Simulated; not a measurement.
# FH4NO2Zr: molecular dynamics

Aim: follow the molecule's vibrations and see whether its bonds hold. The start is relaxed first. Runs: 150 steps of 1 fs at constant energy, with velocities drawn for 400 K; 150 steps of 0.5 fs under a Nosé-Hoover thermostat, set from 200 K to 600 K by a schedule.

Method: RHF/def2-SVP.

**1. Starting point**

Bond lengths: Zr1–O2 2.070 Å, O2–H3 1.010 Å, Zr1–O4 2.070 Å, O4–H5 1.010 Å, Zr1–N6 2.208 Å, N6–H7 1.060 Å, N6–H8 1.060 Å, Zr1–F9 1.979 Å. Angles: Zr1–O2–H3 109.5°, O2–Zr1–O4 109.4°, O2–Zr1–N6 109.5°, O2–Zr1–F9 109.5°, O4–Zr1–N6 109.5°, O4–Zr1–F9 109.5°, N6–Zr1–F9 109.5°, Zr1–O4–H5 109.5°, Zr1–N6–H7 120.0°, Zr1–N6–H8 120.0°, H7–N6–H8 120.0°.

Structure file:

```xyz
9

Zr    0.0000    0.0000    0.0000
O     0.0000    0.0000    2.0700
H    -0.9095   -0.2814    2.4071
O     1.9520    0.0000   -0.6893
H     2.2684   -0.9521   -0.8060
N    -1.0409    1.8034   -0.7359
H    -2.0610    1.7482   -1.0186
H    -0.5204    2.7241   -0.8065
F    -0.9326   -1.6157   -0.6593
```

**2. Relaxing the start**

input.yaml reads:

```yaml
crystal:
  periodic: [false, false, false]
  atoms:
    - { symbol: Zr, position_ang: [0.0, 0.0, 0.0] }
    - { symbol: O, position_ang: [0.0, 0.0, 2.07] }
    - { symbol: H, position_ang: [-0.9095, -0.2814, 2.4071] }
    - { symbol: O, position_ang: [1.952, 0.0, -0.6893] }
    - { symbol: H, position_ang: [2.2684, -0.9521, -0.806] }
    - { symbol: "N", position_ang: [-1.0409, 1.8034, -0.7359] }
    - { symbol: H, position_ang: [-2.061, 1.7482, -1.0186] }
    - { symbol: H, position_ang: [-0.5204, 2.7241, -0.8065] }
    - { symbol: F, position_ang: [-0.9326, -1.6157, -0.6593] }
basis:
  gaussian: { orbitals: def2-SVP }
hamiltonian:
  xc: hf
relax:
  f_tol: 0.02
  max_steps: 40
output:
  orbitals: {}
```

Launch:

```console
dft run input.yaml --threads 1 --pin off --max-ram 2048MiB --backend cpu --events-out ev --progress --plain --runs-dir out
```

Output, shortened:

```text
Warning: RAYON_NUM_THREADS=1 ignored (pool sized by the plan → 1); use --threads N
[...]
Functional definition: HF
[...]
1148 factors; integrals over basis functions are off by at most 2.8e-4 eV
[...]
mean field -9590.10474437 eV, -352.4298489491 hartree, gradient 6.5e-5 eV, S^2 0.000000; 0 other end points of the search recorded, 0 dependent functions left out
[...]
reference -9590.10474437 eV, -352.4298489491 hartree; 24, 24 occupied and 83, 83 virtual orbitals, 1148 factors
relax step   1: F+E_penalty+E_count = -9590.10474437 eV  Δ(F+E_penalty+E_count) = +0.000e0 eV  max|allowed force component| = 3.141e0 eV/Å  Δτ_max = 0.0000 Å  (39 SCF iters, accepted)
[...]
relax step   4: F+E_penalty+E_count = -9591.43542840 eV  Δ(F+E_penalty+E_count) = -1.086e-1 eV  max|allowed force component| = 1.509e0 eV/Å  Δτ_max = 0.1025 Å  (38 SCF iters, accepted)
[...]
relax step   7: F+E_penalty+E_count = -9591.67528454 eV  Δ(F+E_penalty+E_count) = -3.193e-2 eV  max|allowed force component| = 1.787e-1 eV/Å  Δτ_max = 0.1851 Å  (37 SCF iters, accepted)
[...]
relax step  10: F+E_penalty+E_count = -9591.68520494 eV  Δ(F+E_penalty+E_count) = -2.497e-4 eV  max|allowed force component| = 9.989e-2 eV/Å  Δτ_max = 0.0463 Å  (38 SCF iters, accepted)
[...]
relax step  11: F+E_penalty+E_count = -9591.68559600 eV  Δ(F+E_penalty+E_count) = -3.911e-4 eV  max|allowed force component| = 3.695e-1 eV/Å  Δτ_max = 0.0481 Å  (38 SCF iters, accepted)
[...]
relax step  12: F+E_penalty+E_count = -9591.68927346 eV  Δ(F+E_penalty+E_count) = -3.677e-3 eV  max|allowed force component| = 3.022e-2 eV/Å  Δτ_max = 0.0726 Å  (38 SCF iters, accepted)
```

**3. The log goes on: start relaxed**

Output, continued, shortened:

```text
[...]
1148 factors; integrals over basis functions are off by at most 4.4e-4 eV
mean field -9591.69058554 eV, -352.4881275372 hartree, gradient 1.1e-5 eV, S^2 0.000000; 0 other end points of the search recorded, 0 dependent functions left out
[...]
reference -9591.69058554 eV, -352.4881275372 hartree; 24, 24 occupied and 83, 83 virtual orbitals, 1148 factors
relax step  13: F+E_penalty+E_count = -9591.69058554 eV  Δ(F+E_penalty+E_count) = -1.312e-3 eV  max|allowed force component| = 1.309e-2 eV/Å  Δτ_max = 0.0714 Å  (39 SCF iters, accepted)
[...]
relax step  19: F+E_penalty+E_count = -9591.69178862 eV  Δ(F+E_penalty+E_count) = -5.005e-5 eV  max|allowed force component| = 5.529e-2 eV/Å  Δτ_max = 0.0260 Å  (39 SCF iters, accepted)
[...]
Total energy: -9591.69204717 eV, -352.4881812510 hartree
Atom 0 at    -0.164872    -0.094423    -0.045854 Å, force     0.000624     0.000567     0.000596 eV/Å
Atom 1 at    -0.499615    -0.174719     1.850927 Å, force    -0.000578     0.000272    -0.001422 eV/Å
Atom 2 at    -0.597188    -0.266376     2.780533 Å, force    -0.000257     0.000298     0.000174 eV/Å
Atom 3 at     1.694245    -0.181692    -0.546547 Å, force    -0.000242    -0.000610     0.000380 eV/Å
Atom 4 at     2.611507    -0.294161    -0.714591 Å, force    -0.000037     0.000389    -0.000244 eV/Å
Atom 5 at    -0.922666     1.669827    -0.760307 Å, force    -0.000659    -0.000190     0.000454 eV/Å
Atom 6 at    -1.720581     2.162245    -0.396673 Å, force     0.001094     0.000722     0.001442 eV/Å
Atom 7 at    -0.562375     2.192681    -1.540158 Å, force    -0.000420    -0.000620    -0.000878 eV/Å
Atom 8 at    -1.082455    -1.586881    -0.865831 Å, force     0.000475    -0.000829    -0.000501 eV/Å
Dipole moment:     0.331495     0.390999     0.298764 e Å
```

It took 60 s on 1 thread of Arm Neoverse V2, shared host; peak memory 0.21 GiB.

Step by step:

```csv
step,energy from step 1 (eV),largest force component (eV/Å)
1,0.0000,3.1413
2,-0.7421,3.8138
3,-1.2221,2.0107
4,-1.3307,1.5088
5,-1.5060,0.4854
6,-1.5386,0.2436
7,-1.5705,0.1787
8,-1.5768,0.1302
9,-1.5802,0.1096
10,-1.5805,0.0999
11,-1.5809,0.3695
12,-1.5845,0.0302
13,-1.5858,0.0131
14x,-1.5586,0.9465
15,-1.5862,0.0553
16x,-1.5857,0.2109
17,-1.5867,0.0108
18,-1.5870,0.0589
19,-1.5870,0.0553
20,-1.5873,0.0014
```

Step 1 is the start. 2 steps were tried and not accepted (14, 16; marked x where the table lists them).

After: Bond lengths: Zr1–O2 1.928 Å, O2–H3 0.939 Å, Zr1–O4 1.927 Å, O4–H5 0.939 Å, Zr1–N6 2.049 Å, N6–H7 1.006 Å, N6–H8 1.006 Å, Zr1–F9 1.934 Å. Angles: Zr1–O2–H3 174.9°, O2–Zr1–O4 114.9°, O2–Zr1–N6 108.3°, O2–Zr1–F9 107.6°, O4–Zr1–N6 107.8°, O4–Zr1–F9 108.2°, N6–Zr1–F9 109.9°, Zr1–O4–H5 173.7°, Zr1–N6–H7 126.1°, Zr1–N6–H8 125.8°, H7–N6–H8 108.1°.

**4. Run 1**

150 steps of 1 fs at constant energy, with velocities drawn for 400 K, from the relaxed start.

input.yaml reads:

```yaml
crystal:
  periodic: [false, false, false]
  atoms:
    - { symbol: Zr, position_ang: [-0.164872, -0.094423, -0.045854] }
    - { symbol: O, position_ang: [-0.499615, -0.174719, 1.850927] }
    - { symbol: H, position_ang: [-0.597188, -0.266376, 2.780533] }
    - { symbol: O, position_ang: [1.694245, -0.181692, -0.546547] }
    - { symbol: H, position_ang: [2.611507, -0.294161, -0.714591] }
    - { symbol: "N", position_ang: [-0.922666, 1.669827, -0.760307] }
    - { symbol: H, position_ang: [-1.720581, 2.162245, -0.396673] }
    - { symbol: H, position_ang: [-0.562375, 2.192681, -1.540158] }
    - { symbol: F, position_ang: [-1.082455, -1.586881, -0.865831] }
basis:
  gaussian: { orbitals: def2-SVP }
hamiltonian:
  xc: hf
md:
  timestep: 1.0
  n_steps: 150
  ensemble: nve
  temperature: 400.0
  initial_velocities: maxwell_boltzmann
  seed: 602834
```

Launch:

```console
dft run input.yaml --threads 1 --pin off --max-ram 2048MiB --backend cpu --events-out ev --progress --plain --runs-dir out
```

Output, shortened:

```text
Warning: RAYON_NUM_THREADS=1 ignored (pool sized by the plan → 1); use --threads N
[...]
Functional definition: HF
[...]
1145 factors; integrals over basis functions are off by at most 6.8e-4 eV
[...]
mean field -9591.69205302 eV, -352.4881814660 hartree, gradient 6.7e-5 eV, S^2 0.000000; 0 other end points of the search recorded, 0 dependent functions left out
[...]
reference -9591.69205302 eV, -352.4881814660 hartree; 24, 24 occupied and 83, 83 virtual orbitals, 1145 factors
md step     0: t =     0.00 fs  T =   400.0 K  F+E_penalty+E_count = -9591.69205302 eV  E_kin = 0.361928 eV  conserved = -9591.33012502 eV  (38 SCF iters)
[...]
md step    18: t =    18.00 fs  T =   222.9 K  F+E_penalty+E_count = -9591.52777647 eV  E_kin = 0.201662 eV  conserved = -9591.32611446 eV  (38 SCF iters)
[...]
md step    36: t =    36.00 fs  T =   189.3 K  F+E_penalty+E_count = -9591.49133256 eV  E_kin = 0.171325 eV  conserved = -9591.32000714 eV  (38 SCF iters)
[...]
md step    54: t =    54.00 fs  T =   128.3 K  F+E_penalty+E_count = -9591.42670047 eV  E_kin = 0.116047 eV  conserved = -9591.31065395 eV  (38 SCF iters)
[...]
md step    72: t =    72.00 fs  T =   175.2 K  F+E_penalty+E_count = -9591.47281192 eV  E_kin = 0.158511 eV  conserved = -9591.31430135 eV  (38 SCF iters)
md step    73: t =    73.00 fs  T =   195.7 K  F+E_penalty+E_count = -9591.49710721 eV  E_kin = 0.177101 eV  conserved = -9591.32000600 eV  (38 SCF iters)
md step    74: t =    74.00 fs  T =   205.1 K  F+E_penalty+E_count = -9591.50457876 eV  E_kin = 0.185544 eV  conserved = -9591.31903478 eV  (38 SCF iters)
```

**5. The output, continued: dynamics from the start**

The log, continued, shortened:

```text
md step    75: t =    75.00 fs  T =   186.2 K  F+E_penalty+E_count = -9591.48785936 eV  E_kin = 0.168505 eV  conserved = -9591.31935418 eV  (38 SCF iters)
[...]
md step    94: t =    94.00 fs  T =   204.6 K  F+E_penalty+E_count = -9591.49686597 eV  E_kin = 0.185153 eV  conserved = -9591.31171288 eV  (40 SCF iters)
[...]
md step   113: t =   113.00 fs  T =   151.2 K  F+E_penalty+E_count = -9591.45392355 eV  E_kin = 0.136807 eV  conserved = -9591.31711613 eV  (40 SCF iters)
[...]
md step   132: t =   132.00 fs  T =   233.3 K  F+E_penalty+E_count = -9591.53371153 eV  E_kin = 0.211083 eV  conserved = -9591.32262874 eV  (38 SCF iters)
[...]
md step   149: t =   149.00 fs  T =   251.2 K  F+E_penalty+E_count = -9591.54976177 eV  E_kin = 0.227273 eV  conserved = -9591.32248895 eV  (40 SCF iters)
[...]
md step   150: t =   150.00 fs  T =   255.5 K  F+E_penalty+E_count = -9591.55347073 eV  E_kin = 0.231165 eV  conserved = -9591.32230580 eV  (63 SCF iters)
Total energy: -9591.55347073 eV, -352.4830886609 hartree
Atom 0 at    -0.164582    -0.089510    -0.037387 Å, force     1.004543    -0.001775    -0.829740 eV/Å
Atom 1 at    -0.529258    -0.176882     1.851681 Å, force     0.438186     0.080222    -1.736127 eV/Å
Atom 2 at    -0.734857    -0.254173     2.736843 Å, force    -0.401238    -0.137040     1.874897 eV/Å
Atom 3 at     1.705552    -0.201332    -0.606236 Å, force    -0.381157     0.004593     0.347084 eV/Å
Atom 4 at     2.602020    -0.415529    -0.819095 Å, force    -0.391867     0.105634     0.112079 eV/Å
Atom 5 at    -0.908250     1.677884    -0.776707 Å, force     1.090024    -0.940298     0.250515 eV/Å
Atom 6 at    -1.852114     1.850172    -0.580854 Å, force    -1.531622     0.447773     0.182537 eV/Å
Atom 7 at    -0.497827     2.519172    -1.111739 Å, force     0.285473     0.302214    -0.283635 eV/Å
Atom 8 at    -1.067675    -1.593022    -0.849860 Å, force    -0.112342     0.138679     0.082389 eV/Å
Dipole moment:     0.228577     0.381848     0.389448 e Å
```

Wall time 6.4 min (1 thread of Arm Neoverse V2, shared host); peak memory 0.21 GiB.

**6. The trajectory**

One step in 6; energies are changes from step 0:

```csv
time (fs),T (K),potential energy change (meV/atom),total energy change (meV/atom)
0.0,400,0.0,0.00
6.0,167,25.8,2.42
12.0,221,18.4,0.46
18.0,223,18.3,0.45
24.0,105,31.9,2.28
30.0,267,13.5,0.14
36.0,189,22.3,1.12
42.0,152,26.7,1.79
48.0,233,17.7,0.83
54.0,128,29.5,2.16
60.0,189,22.7,1.43
66.0,217,19.8,1.39
72.0,175,24.4,1.76
78.0,169,24.8,1.53
84.0,220,19.2,1.09
90.0,235,18.6,2.03
96.0,292,11.9,0.99
102.0,226,18.9,1.41
108.0,138,28.5,2.08
114.0,208,19.8,0.53
120.0,111,31.1,1.98
126.0,158,25.9,1.51
132.0,233,17.6,0.83
138.0,122,30.0,2.11
144.0,193,21.6,0.85
150.0,255,15.4,0.87
```

time (fs), T (K) and a bar:
```
      0.0        400 ##############################
      7.0        195 ##########
     13.0        220 ############
     20.0        130 ###
     26.0        249 ###############
     33.0         99 
     39.0        259 ################
     46.0        134 ###
     52.0        219 ############
     59.0        116 ##
     65.0        256 ################
     72.0        175 ########
     78.0        169 #######
     85.0        151 #####
     91.0        301 ####################
     98.0        245 ###############
    104.0        174 #######
    111.0        154 #####
    117.0        126 ###
    124.0        161 ######
    130.0        140 ####
    137.0        202 ##########
    143.0        116 ##
    150.0        255 ################
```

Maxima of the velocity power spectrum (cm⁻¹, relative height; resolution about 440 cm⁻¹): 330 (72), 1670 (10), 3840 (100), 4390 (20).

**7. Frames from the trajectory**

Positions (Å) and forces (eV/Å):

```xyz
9
time_fs=19.0 T=150 dE=0.2420
Zr   -0.174   -0.101   -0.056    1.002    0.326    0.141
O    -0.438   -0.238    1.864   -0.251    0.470   -0.081
H    -0.686    0.012    2.741    0.139   -0.211   -0.197
O     1.722   -0.137   -0.499   -0.426   -0.103    0.094
H     2.662   -0.112   -0.477   -0.107   -0.044   -0.047
N    -0.902    1.663   -0.815    2.047   -1.964   -1.173
H    -1.521    2.129   -0.272   -2.587    1.831    2.110
H    -0.711    2.254   -1.589    0.345    0.097   -0.583
F    -1.128   -1.562   -0.841   -0.162   -0.402   -0.265
9
time_fs=38.0 T=195 dE=0.1948
Zr   -0.162   -0.100   -0.061   -1.334   -0.501    0.037
O    -0.412   -0.225    1.833   -0.177    0.207    0.382
H    -0.551   -0.153    2.762    0.050   -0.091   -0.149
O     1.699   -0.111   -0.445    0.712   -0.090   -0.306
H     2.635   -0.064   -0.401    0.131   -0.034   -0.076
N    -0.917    1.666   -0.780    1.702   -2.013   -0.190
H    -1.601    2.277   -0.518   -2.188    1.709    1.141
H    -0.603    1.986   -1.659    0.546    0.315   -1.016
F    -1.186   -1.587   -0.852    0.557    0.498    0.178
9
time_fs=56.0 T=213 dE=0.1755
Zr   -0.177   -0.110   -0.064    1.397    0.694    0.195
O    -0.420   -0.177    1.842   -0.009   -0.707    1.324
H    -0.340   -0.525    2.737   -0.172    0.596   -1.223
O     1.762   -0.106   -0.440   -1.368   -0.161   -0.011
H     2.693   -0.133   -0.542    0.147   -0.015   -0.018
N    -0.919    1.659   -0.777   -0.189   -0.814    0.711
H    -1.699    2.236   -0.580   -0.677    0.197    0.551
H    -0.522    2.057   -1.577    0.912    0.560   -1.353
F    -1.170   -1.557   -0.846   -0.041   -0.349   -0.177
9
time_fs=75.0 T=186 dE=0.2042
Zr   -0.163   -0.101   -0.059   -1.053    0.009    0.433
O    -0.450   -0.168    1.870   -0.131    0.374   -1.465
H    -0.320   -0.547    2.699    0.102   -0.423    1.271
O     1.681   -0.135   -0.456    1.240   -0.204   -0.429
H     2.588   -0.240   -0.689   -0.125    0.029    0.067
N    -0.908    1.634   -0.820   -2.225    1.136    1.432
H    -1.778    2.039   -0.366    1.592   -1.021   -0.882
H    -0.546    2.403   -1.337    0.466    0.141   -0.463
F    -1.147   -1.567   -0.862    0.134   -0.042    0.036
9
time_fs=94.0 T=205 dE=0.1952
Zr   -0.166   -0.089   -0.043    0.523   -0.494   -0.480
O    -0.475   -0.192    1.856   -0.109   -0.007    1.396
H    -0.556   -0.192    2.815    0.099   -0.006   -1.399
O     1.718   -0.194   -0.533   -0.781    0.146    0.200
H     2.614   -0.342   -0.765    0.118   -0.028    0.002
N    -0.929    1.657   -0.784   -1.910    2.600   -0.692
H    -1.942    1.984   -0.647    2.399   -0.995   -0.201
H    -0.493    2.450   -1.314   -0.507   -1.596    0.919
F    -1.105   -1.585   -0.873    0.169    0.380    0.254
9
time_fs=112.0 T=98 dE=0.2941
Zr   -0.163   -0.087   -0.042    0.363    0.343    0.048
O    -0.499   -0.215    1.859    0.674   -0.612   -1.571
H    -0.814    0.129    2.643   -0.637    0.625    1.798
O     1.690   -0.230   -0.591    0.253    0.113    0.114
H     2.602   -0.443   -0.724   -0.384    0.105    0.056
N    -0.964    1.677   -0.728   -0.437    1.900   -2.287
H    -1.948    1.975   -0.976    2.012   -0.697    0.735
H    -0.331    2.289   -1.330   -1.365   -1.220    1.390
F    -1.048   -1.560   -0.853   -0.479   -0.557   -0.283
9
time_fs=131.0 T=182 dE=0.2106
Zr   -0.155   -0.080   -0.039   -0.780   -0.675    0.077
O    -0.521   -0.214    1.879   -0.641    0.771    1.105
H    -0.947    0.126    2.684    0.844   -0.706   -1.403
O     1.659   -0.229   -0.621    0.225    0.213    0.205
H     2.555   -0.484   -0.696    0.407   -0.068   -0.092
N    -0.937    1.663   -0.755    1.008    2.131   -0.821
H    -1.916    1.909   -0.769    0.124   -0.039   -0.008
H    -0.402    2.504   -1.125   -1.167   -1.941    0.763
F    -1.050   -1.595   -0.861   -0.020    0.314    0.173
9
time_fs=150.0 T=255 dE=0.1386
Zr   -0.165   -0.089   -0.037    1.004   -0.002   -0.830
O    -0.529   -0.177    1.852    0.438    0.080   -1.736
H    -0.735   -0.254    2.737   -0.401   -0.137    1.875
O     1.706   -0.201   -0.606   -0.381    0.005    0.347
H     2.602   -0.415   -0.819   -0.392    0.106    0.112
N    -0.908    1.678   -0.777    1.090   -0.940    0.251
H    -1.852    1.850   -0.581   -1.532    0.448    0.182
H    -0.498    2.519   -1.112    0.285    0.302   -0.284
F    -1.068   -1.593   -0.850   -0.112    0.139    0.082
```

Reading of run 1. The temperature starts at 400 K and averages 194 K in the second half, where it ranges from 94 to 320 K. About half is expected from a start at a minimum: kinetic energy passes into potential energy until both shares match. The total energy strays from its start by at most 2.91 meV/atom, 15 % of the mean kinetic energy, which is poor: the step of 1 fs is too long for the fastest motion. No bond forms or breaks.

**8. Run 2**

150 steps of 0.5 fs under a Nosé-Hoover thermostat, set from 200 K to 600 K by a schedule, starting from the last frame of an earlier run, with new velocities.

input.yaml reads:

```yaml
crystal:
  periodic: [false, false, false]
  atoms:
    - { symbol: Zr, position_ang: [-0.164582, -0.08951, -0.037387] }
    - { symbol: O, position_ang: [-0.529258, -0.176882, 1.851681] }
    - { symbol: H, position_ang: [-0.734857, -0.254173, 2.736843] }
    - { symbol: O, position_ang: [1.705552, -0.201332, -0.606236] }
    - { symbol: H, position_ang: [2.60202, -0.415529, -0.819095] }
    - { symbol: "N", position_ang: [-0.90825, 1.677884, -0.776707] }
    - { symbol: H, position_ang: [-1.852114, 1.850172, -0.580854] }
    - { symbol: H, position_ang: [-0.497827, 2.519172, -1.111739] }
    - { symbol: F, position_ang: [-1.067675, -1.593022, -0.84986] }
basis:
  gaussian: { orbitals: def2-SVP }
hamiltonian:
  xc: hf
md:
  timestep: 0.5
  n_steps: 150
  ensemble: nvt_nose_hoover
  temperature: 200.0
  initial_velocities: maxwell_boltzmann
  seed: 477929
  nose_hoover: { tau: 20.0, chain_length: 1 }
  temperature_schedule:
    - { n_steps: 37, end_temperature: 200.0 }
    - { n_steps: 113, end_temperature: 600.0 }
```

Launch:

```console
dft run input.yaml --threads 1 --pin off --max-ram 2048MiB --backend cpu --events-out ev --progress --plain --runs-dir out
```

Output, shortened:

```text
Warning: RAYON_NUM_THREADS=1 ignored (pool sized by the plan → 1); use --threads N
[...]
Functional definition: HF
[...]
1146 factors; integrals over basis functions are off by at most 5.0e-4 eV
[...]
mean field -9591.55347218 eV, -352.4830887142 hartree, gradient 7.3e-5 eV, S^2 0.000000; 0 other end points of the search recorded, 0 dependent functions left out
[...]
reference -9591.55347218 eV, -352.4830887142 hartree; 24, 24 occupied and 83, 83 virtual orbitals, 1146 factors
md step     0: t =     0.00 fs  T =   200.0 K (target 200.0 K)  F+E_penalty+E_count = -9591.55347218 eV  E_kin = 0.180964 eV  conserved = -9591.37250818 eV  (38 SCF iters)
[...]
md step    18: t =     9.00 fs  T =   179.1 K (target 200.0 K)  F+E_penalty+E_count = -9591.53162721 eV  E_kin = 0.162075 eV  conserved = -9591.37230240 eV  (39 SCF iters)
[...]
md step    36: t =    18.00 fs  T =   203.1 K (target 200.0 K)  F+E_penalty+E_count = -9591.54602409 eV  E_kin = 0.183807 eV  conserved = -9591.37268536 eV  (39 SCF iters)
[...]
md step    54: t =    27.00 fs  T =   123.4 K (target 258.4 K)  F+E_penalty+E_count = -9591.46398010 eV  E_kin = 0.111688 eV  conserved = -9591.37228163 eV  (39 SCF iters)
[...]
md step    72: t =    36.00 fs  T =   142.8 K (target 322.1 K)  F+E_penalty+E_count = -9591.44934706 eV  E_kin = 0.129235 eV  conserved = -9591.37170047 eV  (39 SCF iters)
md step    73: t =    36.50 fs  T =   169.0 K (target 325.7 K)  F+E_penalty+E_count = -9591.47115546 eV  E_kin = 0.152887 eV  conserved = -9591.37241108 eV  (39 SCF iters)
md step    74: t =    37.00 fs  T =   197.4 K (target 329.2 K)  F+E_penalty+E_count = -9591.49451381 eV  E_kin = 0.178588 eV  conserved = -9591.37316851 eV  (40 SCF iters)
```

**9. The output, continued: dynamics from the last frame of an earlier run**

The log, continued, shortened:

```text
md step    75: t =    37.50 fs  T =   215.4 K (target 332.7 K)  F+E_penalty+E_count = -9591.50756666 eV  E_kin = 0.194865 eV  conserved = -9591.37353248 eV  (40 SCF iters)
[...]
md step    94: t =    47.00 fs  T =   235.2 K (target 400.0 K)  F+E_penalty+E_count = -9591.42974099 eV  E_kin = 0.212838 eV  conserved = -9591.37154903 eV  (39 SCF iters)
[...]
md step   113: t =    56.50 fs  T =   328.4 K (target 467.3 K)  F+E_penalty+E_count = -9591.34647376 eV  E_kin = 0.297105 eV  conserved = -9591.37104526 eV  (39 SCF iters)
[...]
md step   132: t =    66.00 fs  T =   439.6 K (target 534.5 K)  F+E_penalty+E_count = -9591.14788008 eV  E_kin = 0.397764 eV  conserved = -9591.36793344 eV  (39 SCF iters)
[...]
md step   149: t =    74.50 fs  T =   784.6 K (target 594.7 K)  F+E_penalty+E_count = -9591.05157769 eV  E_kin = 0.709889 eV  conserved = -9591.36510029 eV  (65 SCF iters)
[...]
Total energy: -9591.02272294 eV, -352.4635840394 hartree
Atom 0 at    -0.175800    -0.098764    -0.077374 Å, force    -2.065030     0.122328     1.505357 eV/Å
Atom 1 at    -0.419054    -0.211149     1.878063 Å, force    -0.310037    -1.093969     1.675482 eV/Å
Atom 2 at    -0.560072    -0.643038     2.766004 Å, force     0.430245     1.347166    -2.691423 eV/Å
Atom 3 at     1.655654    -0.123491    -0.460780 Å, force     4.217119     0.044437     0.344095 eV/Å
Atom 4 at     2.605200     0.006517    -0.232551 Å, force    -2.268959    -0.351772    -0.755719 eV/Å
Atom 5 at    -0.845490     1.730608    -0.784498 Å, force    -0.308073    -0.134502     1.345708 eV/Å
Atom 6 at    -1.094163     2.468800    -0.056010 Å, force     0.201932    -1.182482    -2.662460 eV/Å
Atom 7 at    -1.072777     1.814466    -1.786059 Å, force    -0.105016     1.032961     1.439323 eV/Å
Atom 8 at    -1.130018    -1.621347    -0.821562 Å, force     0.207820     0.215833    -0.200362 eV/Å
Dipole moment:     0.324034     0.287741     0.290996 e Å
```

It took 6.7 min on 1 thread of Arm Neoverse V2, shared host; peak memory 0.21 GiB.

(Part 1 of 2 ends here.)
